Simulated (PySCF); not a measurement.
# A PySCF job on CH3InS (SMILES [CH2]1[S][InH]1)

Aim: energy and gradient of CH3InS.

Program for the calculation: PySCF 2.14.0.

2 further runs of the same task are left out: 2 set aside as unsound or not needed.

## (1) The structure to begin with

CH3InS: 6 atoms, total charge 0, spin state singlet. As SMILES, `[CH2]1[S][InH]1`. Geometry: a GFN2-xTB relaxation, a rough one for these elements and not checked as a minimum.

Bond lengths: C1–In3 2.170 Å, S2–In3 2.365 Å, C1–H4 1.085 Å, C1–H5 1.085 Å, In3–H6 1.756 Å. Angles: C1–In3–S2 52.0°, C1–In3–H6 157.0°, S2–In3–H6 151.0°, In3–C1–H4 122.7°, In3–C1–H5 122.8°, H4–C1–H5 112.6°. A long bond or contact: C1–S2 1.995 Å.

## (2) The job

File run.py:

```python
import pyscf.grad
from pyscf import gto, mp

system = gto.M(
    atom='''
C     -0.276731    -1.497041    -0.871296
S     -2.616742     1.425798    -1.316251
In     0.906634     1.689245     1.421509
H      0.557620    -1.920075    -2.695203
H     -1.359204    -3.066307    -0.116218
H      2.788442     3.368380     3.577459
''',
    ecp={'In': 'def2-svp'},
    basis='def2-tzvp',
    unit='bohr',
    max_memory=1860,
    verbose=3,
)

mf = system.RHF()
mf.max_cycle = 6
mf.kernel()

pt = mp.MP2(mf, frozen=10).run()
e_tot = pt.e_tot
print('E(%s) = %.9f' % ('MP2', e_tot))
grad = pt.Gradients().kernel()
dip = mf.dip_moment()
pop, q = mf.mulliken_pop()
```

On the command line:

```
$ OMP_NUM_THREADS=1 python run.py
```

Standard output:

```text
SCF not converged.
SCF energy = -626.331449445981
[... 12 lines left out ...]
Dipole moment(X, Y, Z, Debye):  2.99756,  0.03022,  2.23575
[... 104 lines left out ...]
pop of  2 In 6dx2-y2      0.02342
pop of  2 In 4f-3         0.00508
pop of  2 In 4f-2         0.01028
pop of  2 In 4f-1         0.00359
pop of  2 In 4f+0         0.00401
pop of  2 In 4f+1         0.00809
pop of  2 In 4f+2         0.00752
pop of  2 In 4f+3         0.00502
pop of  2 In 5f-3         0.00028
pop of  2 In 5f-2         0.00084
pop of  2 In 5f-1         0.00027
pop of  2 In 5f+0         0.00035
pop of  2 In 5f+1         0.00048
pop of  2 In 5f+2         0.00097
pop of  2 In 5f+3         0.00042
pop of  3 H 1s            0.26470
pop of  3 H 2s            0.48776
pop of  3 H 3s            0.08441
pop of  3 H 2px           0.00656
pop of  3 H 2py           0.00418
pop of  3 H 2pz           0.01359
pop of  4 H 1s            0.26458
pop of  4 H 2s            0.48780
pop of  4 H 3s            0.08449
pop of  4 H 2px           0.00765
pop of  4 H 2py           0.01076
pop of  4 H 2pz           0.00592
pop of  5 H 1s            0.20028
pop of  5 H 2s            0.53701
pop of  5 H 3s            0.29605
pop of  5 H 2px           0.00215
pop of  5 H 2py           0.00191
pop of  5 H 2pz           0.00263
 ** Mulliken atomic charges  **
charge of    0C =     -0.46060
charge of    1S =     -0.45534
charge of    2In =      0.67837
charge of    3H =      0.13879
charge of    4H =      0.13882
charge of    5H =     -0.04004
```

Run time: 51 s. Hardware: 1 thread of Arm Neoverse V1, shared host; peak memory 2 GiB.

## (3) What went wrong

The run stopped without converging.

The telling line is `SCF not converged.`. What is wrong: the iteration cap is too low for convergence. To mend it: iteration cap at its default in place of 6.
